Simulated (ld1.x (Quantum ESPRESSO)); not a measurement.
**Pseudopotential generation for samarium: ultrasoft, PBE**

Do these settings give a usable potential? It is generated, then checked for transferability, scattering, ghosts and hardness.

Program: ld1.x (Quantum ESPRESSO) 7.5. Reference atom: PBE, scalar-relativistic, spherical and spin-unpolarised. All values are calculated.

### 1 The atom and the settings

The settings as typed:

- element: samarium (Sm, Z = 62)
- type: ultrasoft
- frozen core: [Xe]
- valence charge: 8
- reference configuration: 4f5 5d0 6s0 6p0 (charge +3)
- partial waves: 6s (bound, empty): rcut 1.95, rcutus 2.70 bohr; 6s channel at -0.85 Ry: rcut 1.95, rcutus 2.70 bohr; 6p (bound, empty): rcut 2.80, rcutus 3.15 bohr; 6p channel at 2.9 Ry: rcut 2.80, rcutus 3.15 bohr; 5d (bound, empty): rcut 1.80, rcutus 2.35 bohr; 5d channel at -1.45 Ry: rcut 1.80, rcutus 2.35 bohr; 4f (bound): rcut 1.25, rcutus 1.50 bohr; 4f channel at 0.1 Ry: rcut 1.25, rcutus 1.50 bohr
- local potential: all-electron potential smoothed inside 2.85 bohr (lloc = -2)
- core correction: a·sin(br)/r model core inside 1.45 bohr
- augmentation charge: built from norm-conserving waves at rcut, not smoothed further

The nodes and maxima of the atom's own shells, from an earlier all-electron run, set the scale for the radii.

All-electron outer shells of the reference configuration (PBE, scalar-relativistic, ld1.x):

```tsv
shell	level (eV)	outermost node (bohr)	outermost maximum (bohr)
5s	-71.08	0.68	1.25
5p	-50.00	0.73	1.40
4f	-32.42	–	0.61
5d	-24.45	0.82	1.84
6s	-21.94	1.62	2.96
6p	-16.83	1.88	3.48
```

### 2 Generation

Contents of Sm.in:

```
 &input
   title='Sm', zed=62., rel=1, dft='PBE', iswitch=3,
   config='[Xe] 4f5 5d0 6s0 6p0',
   nld=4, rlderiv=3.40, eminld=-4.0, emaxld=5.0, deld=0.02
 /
 &inputp
   pseudotype=3, tm=.true., lloc=-2, rcloc=2.85,
   nlcc=.true., rcore=1.45,
   file_pseudopw='Sm.UPF', file_wfcaegen='ae.wfc', file_wfcncgen='nc.wfc', file_beta='beta', file_chi='chi', file_wfcusgen='us.wfc'
 /
8
6S  1  0   0.00   0.00  1.95  2.70  0.0
6S  1  0   0.00  -0.85  1.95  2.70  0.0
6P  2  1   0.00   0.00  2.80  3.15  0.0
6P  2  1   0.00   2.90  2.80  3.15  0.0
5D  3  2   0.00   0.00  1.80  2.35  0.0
5D  3  2   0.00  -1.45  1.80  2.35  0.0
4F  4  3   5.00   0.00  1.25  1.50  0.0
4F  4  3   0.00   0.10  1.25  1.50  0.0
 &test
   configts(1)='4f5 5d0 6s0 6p0'
 /
```

Started as:

```
$ ld1.x < Sm.in > Sm.out
```

What the program wrote to Sm.out (without the banner and most projector matrices):

```text
     Program LD1 v.7.5
     --------------------------- All-electron run ----------------------------

     Sm
     scalar relativistic calculation

     atomic number is 62.00
     dft =PBE   lsd =0 sic =0 latt =0  beta=0.20 tr2=1.0E-14
     Exchange-correlation= PBE
                           (   1   4   3   4   0   0   0)
     mesh =1259 r(mesh) =  99.27220 a.u. xmin = -7.00 dx = 0.01250
     1 Ry =  13.60569312 eV, c = 137.03599908

     n l     nl                  e(Ry)          e(Ha)          e(eV)
     1 0     1S 1( 2.00)     -3433.2032     -1716.6016    -46711.1087
     2 0     2S 1( 2.00)      -562.9510      -281.4755     -7659.3389
     2 1     2P 1( 6.00)      -502.3841      -251.1920     -6835.2834
     3 0     3S 1( 2.00)      -125.1927       -62.5964     -1703.3337
     3 1     3P 1( 6.00)      -106.2628       -53.1314     -1445.7784
     4 0     4S 1( 2.00)       -26.7323       -13.3661      -363.7109
     4 1     4P 1( 6.00)       -20.5020       -10.2510      -278.9442
     3 2     3D 1(10.00)       -80.6459       -40.3230     -1097.2440
     5 0     5S 1( 2.00)        -5.2244        -2.6122       -71.0811
     5 1     5P 1( 6.00)        -3.6748        -1.8374       -49.9976
     4 2     4D 1(10.00)       -11.7604        -5.8802      -160.0081
     4 3     4F 1( 5.00)        -2.3829        -1.1914       -32.4209
     5 2     5D 1( 0.00)        -1.7969        -0.8985       -24.4486
     6 0     6S 1( 0.00)        -1.6128        -0.8064       -21.9433
     6 1     6P 1( 0.00)        -1.2367        -0.6183       -16.8257

     final scf error:  4.7E-15 reached in  28 iterations

     Etot =  -20851.428368 Ry,  -10425.714184 Ha, -283698.135556 eV

     Ekin =   22291.086773 Ry,   11145.543387 Ha,  303285.686018 eV
     Encl =  -50629.576316 Ry,  -25314.788158 Ha, -688850.478304 eV
     Eh   =    7955.630555 Ry,    3977.815278 Ha,  108241.867931 eV
     Exc  =    -468.569381 Ry,    -234.284690 Ha,   -6375.211202 eV

     normalization and overlap integrals

     s(1S/1S) =  1.000000  <r> =   0.0227  <r2> =    0.0007  r(max) =   0.0144
     s(2S/2S) =  1.000000  <r> =   0.0970  <r2> =    0.0111  r(max) =   0.0819
     s(2P/2P) =  1.000000  <r> =   0.0855  <r2> =    0.0089  r(max) =   0.0662
     s(3S/3S) =  1.000000  <r> =   0.2549  <r2> =    0.0742  r(max) =   0.2341
     s(3P/3P) =  1.000000  <r> =   0.2533  <r2> =    0.0744  r(max) =   0.2283
     s(4S/4S) =  1.000000  <r> =   0.5784  <r2> =    0.3774  r(max) =   0.5408
     s(4P/4P) =  1.000000  <r> =   0.6120  <r2> =    0.4258  r(max) =   0.5615
     s(3D/3D) =  1.000000  <r> =   0.2310  <r2> =    0.0628  r(max) =   0.1869
     s(5S/5S) =  1.000000  <r> =   1.3766  <r2> =    2.1254  r(max) =   1.2497
     s(5P/5P) =  1.000000  <r> =   1.5830  <r2> =    2.8268  r(max) =   1.3985
     s(4D/4D) =  1.000000  <r> =   0.6676  <r2> =    0.5168  r(max) =   0.5830
     s(4F/4F) =  1.000000  <r> =   0.9057  <r2> =    1.0564  r(max) =   0.6052
     s(5D/5D) =  1.000000  <r> =   2.2091  <r2> =    5.5883  r(max) =   1.8411
     s(6S/6S) =  1.000000  <r> =   3.1834  <r2> =   11.2611  r(max) =   2.9605
     s(6P/6P) =  1.000000  <r> =   3.7258  <r2> =   15.4653  r(max) =   3.4829

     ------------------------ End of All-electron run ------------------------

     --------------------- Generating US pseudopotential ---------------------

      Generating local potential from pseudized AE potential:
      Matching radius rcloc =   2.8500
      Enforcing V''(0)=0 (lloc=-2)

      Local pseudo, rcloc= 2.852 Estimated cut-off energy=     3.69 Ry

      Computing core charge for nlcc:

       r > 1.45 : true rho core
       r < 1.45 : rho core = a sin(br)/r    a=   7.25  b=   1.62

      Integrated core pseudo-charge :  10.86

      Wfc   6S  rcut= 1.960  Using Troullier-Martins method
      Wfc-us  6S rcutus= 2.712  Estimated cut-off energy=    16.41 Ry

      Wfc   6S  rcut= 1.960  Using Troullier-Martins method
      Wfc-us  6S rcutus= 2.712  Estimated cut-off energy=     6.59 Ry

      Wfc   6P  rcut= 2.781  Using Troullier-Martins method
      Wfc-us  6P rcutus= 3.151  Estimated cut-off energy=     7.23 Ry
     Message from routine find_coeff:
     giving up minimization, the error is still 0.1805E+03

      Wfc   6P  rcut= 2.781  Using Troullier-Martins method
      Wfc-us  6P rcutus= 3.151  Estimated cut-off energy=    15.07 Ry

      Wfc   5D  rcut= 1.818  Using Troullier-Martins method
      Wfc-us  5D rcutus= 2.335  Estimated cut-off energy=    21.02 Ry

      Wfc   5D  rcut= 1.818  Using Troullier-Martins method
      Wfc-us  5D rcutus= 2.335  Estimated cut-off energy=    22.02 Ry

      Wfc   4F  rcut= 1.250  Using Troullier-Martins method
      Wfc-us  4F rcutus= 1.489  Estimated cut-off energy=    72.02 Ry

      Wfc   4F  rcut= 1.250  Using Troullier-Martins method
      Wfc-us  4F rcutus= 1.489  Estimated cut-off energy=   122.89 Ry

     ------------------- End of pseudopotential generation -------------------

     [... the all-electron block is printed once more ...]


     Computing logarithmic derivative in   3.41827

       Warning: n=1, l=0 expected 0 nodes, found 1
       Setting wfc to zero for this iteration
       (This warning will only be printed once per wavefunction)

       Zero norm: self consistency problem; state:  3 (l=  0, j=0.0)

       Warning: n=2, l=1 expected 0 nodes, found 1
       Setting wfc to zero for this iteration
       (This warning will only be printed once per wavefunction)

       Zero norm: self consistency problem; state:  4 (l=  1, j=0.0)
     Computing logarithmic derivative in   3.41827
     Computing the partial wave expansion
     R is outside the sphere for l=    0 j= 0.00
     R is outside the sphere for l=    0 j= 0.00
     R is outside the sphere for l=    1 j= 0.00
     R is outside the sphere for l=    1 j= 0.00
     R is outside the sphere for l=    2 j= 0.00
     R is outside the sphere for l=    2 j= 0.00
     R is outside the sphere for l=    3 j= 0.00
     R is outside the sphere for l=    3 j= 0.00

     ---------------------- Testing the pseudopotential ----------------------

     Sm
     scalar relativistic calculation

     atomic number is 62.00   valence charge is  8.00
     dft =PBE   lsd =0 sic =0 latt =0  beta=0.20 tr2=1.0E-14
     mesh =1259 r(mesh) =  99.27220 xmin = -7.00 dx = 0.01250

     n l     nl             e AE (Ry)        e PS (Ry)    De AE-PS (Ry)
     4 3     4F   1( 5.00)       -2.38289       -2.38289        0.00000
     3 2     5D   1( 0.00)       -1.79694       -1.79694        0.00000
     1 0     6S   1( 0.00)       -1.61280       -1.61280        0.00000
     2 1     6P   1( 0.00)       -1.23667       -1.23667        0.00000

     eps = 1.4E-16  iter =  3

     Etot =  -20851.428368 Ry,  -10425.714184 Ha, -283698.135556 eV
     Etotps =   -48.016465 Ry,     -24.008232 Ha,    -653.297283 eV

     Ekin =      25.398166 Ry,      12.699083 Ha,     345.559658 eV
     Encl =     -59.413665 Ry,     -29.706832 Ha,    -808.364089 eV
     Ehrt =      24.768409 Ry,      12.384205 Ha,     336.991378 eV
     Ecxc =     -22.529039 Ry,     -11.264520 Ha,    -306.523197 eV
     (Ecc =     -12.362087 Ry,      -6.181044 Ha,    -168.194768 eV)
     Epseu=     -16.240336 Ry,      -8.120168 Ha,    -220.961032 eV

     ---------------------- End of pseudopotential test ----------------------
```

Wall time 1.1 s (1 thread of Neoverse-V2, shared host). This counts the later configuration tests of the new file too.

Partial waves on a coarse radial grid (AE all-electron, PS pseudo):

```tsv
r (bohr)	6s AE	6s PS	5d AE	5d PS
0.158	0.1343	0.3285	0.2164	0.0026
0.315	-0.0673	0.6196	-0.1132	0.0196
0.473	-0.2285	0.8466	-0.3347	0.0623
0.630	-0.0538	0.9853	-0.2651	0.1346
0.788	0.1855	1.0279	-0.0550	0.2345
0.945	0.3340	0.9765	0.1758	0.3515
1.102	0.3673	0.8453	0.3768	0.4723
1.260	0.3081	0.6543	0.5326	0.5831
1.418	0.1904	0.4302	0.6411	0.6709
1.575	0.0454	0.2000	0.7074	0.7282
1.732	-0.1053	-0.0165	0.7399	0.7547
1.890	-0.2480	-0.2054	0.7460	0.7547
2.047	-0.3721	-0.3571	0.7324	0.7358
2.205	-0.4754	-0.4731	0.7048	0.7052
2.362	-0.5553	-0.5563	0.6682	0.6682
2.520	-0.6137	-0.6142	0.6256	0.6256
2.678	-0.6519	-0.6519	0.5799	0.5799
2.835	-0.6720	-0.6720	0.5333	0.5333
2.992	-0.6769	-0.6769	0.4867	0.4867
3.150	-0.6689	-0.6689	0.4409	0.4409
3.308	-0.6504	-0.6504	0.3969	0.3969
3.465	-0.6240	-0.6240	0.3554	0.3554
3.622	-0.5918	-0.5918	0.3166	0.3166
3.780	-0.5553	-0.5553	0.2805	0.2805
3.938	-0.5164	-0.5164	0.2473	0.2473
4.095	-0.4768	-0.4768	0.2174	0.2174
```

### 3 Configuration tests

Contents of Sm.test.in:

```
 &input
   title='Sm', zed=62., rel=1, dft='PBE', iswitch=2,
   config='[Xe] 4f5 5d0 6s0 6p0'
 /
 &test
   file_pseudo='Sm.UPF', nconf=8,
   configts(1)='4f5 5d0 6s0 6p0',
   configts(2)='4f6 5d0 6s2 6p0',
   configts(3)='4f6 5d0 6s1 6p0',
   configts(4)='4f6 5d0 6s0 6p0',
   configts(5)='4f6 5d0 6s1.5 6p0',
   configts(6)='4f4 5d0 6s0 6p0',
   configts(7)='4f6 5d1 6s0 6p0',
   configts(8)='4f5 5d0 6s2 6p0'
 /
```

Started as:

```
$ ld1.x < Sm.test.in > Sm.test.out
```

Sm.test.out, the pseudopotential blocks, each with the warnings that came before it:

```text
     Warning: n=1, l=0 expected 0 nodes, found 1
     Warning: n=2, l=1 expected 0 nodes, found 1
     ---------------------- Testing the pseudopotential ----------------------

     Sm
     scalar relativistic calculation

     atomic number is 62.00   valence charge is  8.00
     dft =PBE   lsd =0 sic =0 latt =0  beta=0.20 tr2=1.0E-14
     mesh =1259 r(mesh) =  99.27220 xmin = -7.00 dx = 0.01250

     n l     nl             e AE (Ry)        e PS (Ry)    De AE-PS (Ry)
     4 3     4F   1( 5.00)       -2.38289       -2.38289        0.00000
     3 2     5D   1( 0.00)       -1.79694       -1.79694        0.00000
     1 0     6S   1( 0.00)       -1.61280       -1.61280        0.00000
     2 1     6P   1( 0.00)       -1.23667       -1.23667        0.00000

     eps = 1.4E-16  iter =  3

     Etot =  -20851.428368 Ry,  -10425.714184 Ha, -283698.135557 eV
     Etotps =   -48.016465 Ry,     -24.008232 Ha,    -653.297283 eV

     Ekin =      25.398166 Ry,      12.699083 Ha,     345.559658 eV
     Encl =     -59.413665 Ry,     -29.706832 Ha,    -808.364089 eV
     Ehrt =      24.768409 Ry,      12.384205 Ha,     336.991378 eV
     Ecxc =     -22.529039 Ry,     -11.264520 Ha,    -306.523197 eV
     (Ecc =     -12.362087 Ry,      -6.181044 Ha,    -168.194768 eV)
     Epseu=     -16.240336 Ry,      -8.120168 Ha,    -220.961032 eV

     ---------------------- End of pseudopotential test ----------------------
```

7 tests gave no usable energy difference (4f6 5d0 6s2 6p0; 4f6 5d0 6s1 6p0; 4f6 5d0 6s0 6p0; 4f6 5d0 6s1.5 6p0; others); the test run stopped with "negative rho".

### 4 Does it scatter like the atom?

Taken from the files of the generation run. The phase is arctan(r·u′/u) with u = r·R, unwrapped, with energies in Ry. A pole is an energy at which the radial function vanishes at the test radius. The pseudo phase is shifted by a multiple of π to meet the all-electron one at the reference energy. Levels narrower than the energy grid can be missing from the poles. Left out: s, p, where the overlap operator is not positive , so their phases aren't trusted. The last column is the largest difference on the grid between −1 and +1 Ry.

```tsv
channel	radius (bohr)	reference (Ry)	poles AE	poles PS	window around the reference with phases within 0.05 rad (Ry)	largest difference near zero (rad)
d	3.42	-1.80	-1.53, 2.41	-1.53, 2.44	below 4.7	0.005
f	3.42	-2.38	-2.37, 0.76	-2.37, 1.00, 3.92	below -1.0	0.492
```

Phases (rad) along the scan:

```tsv
E (Ry)	f AE	f PS	d AE	d PS
-4.00	1.403	1.403	1.380	1.380
-3.52	1.387	1.388	1.355	1.355
-3.04	1.366	1.367	1.314	1.314
-2.56	1.325	1.327	1.226	1.226
-2.08	-1.826	-1.822	0.725	0.724
-1.60	-1.902	-1.893	-1.515	-1.515
-1.12	-2.062	-2.026	-1.736	-1.736
-0.64	-2.703	-2.457	-1.888	-1.888
-0.16	-4.219	-3.923	-2.218	-2.217
0.32	-4.589	-4.495	-3.535	-3.530
0.80	-4.722	-4.667	-4.351	-4.349
1.28	-4.816	-4.772	-4.552	-4.550
1.76	-4.932	-4.904	-4.641	-4.639
2.24	-5.220	-5.459	-4.696	-4.694
2.72	-6.752	-7.501	-4.739	-4.737
3.20	-7.544	-7.744	-4.780	-4.776
3.68	-7.708	-7.826	-4.828	-4.822
4.16	-7.781	-7.878	-4.901	-4.887
4.64	-7.827	-7.926	-5.057	-5.015
```

### 5 Plane-wave convergence, by spherical Bessel functions

A separate test, outside the generator: the pseudo-atom's Hamiltonian at the reference potential is diagonalised in spherical Bessel functions j_l(qr) that vanish at 20 bohr, with q² up to the cutoff.

Even at 400 Ry an occupied level stays 200 mRy from its reference, so no cutoffs are read; the levels have long settled, so the basis size isn't the cause: the level found isn't the valence state, or the test fails for this file. The overlap operator is not positive in s, p (lowest eigenvalue -0.386), so the test is not defined there. The ghost test is not conclusive.

### 6 Summary of results

| quantity | value |
| --- | --- |
| cutoffs | not determined |
| bound ghosts | not determined |
| configuration tests | no usable energy difference |
| largest phase difference near zero energy, channels read | 0.492 rad |
| lowest eigenvalue of the overlap (Bessel basis) | -0.386 (p) |

In words: The overlap operator is not positive definite in s, p, so a plane-wave run would break down once the basis is large enough. The test run broke off, so later configurations gave nothing; no test gave an energy difference. Even at 400 Ry an occupied level stays 200 mRy from its reference, so no cutoffs are read; the levels have long settled, so the basis size isn't the cause: the level found isn't the valence state, or the test fails for this file. Ghosts could not be judged. Near zero energy the largest phase difference among the channels read is 0.49 rad, in the f channel.
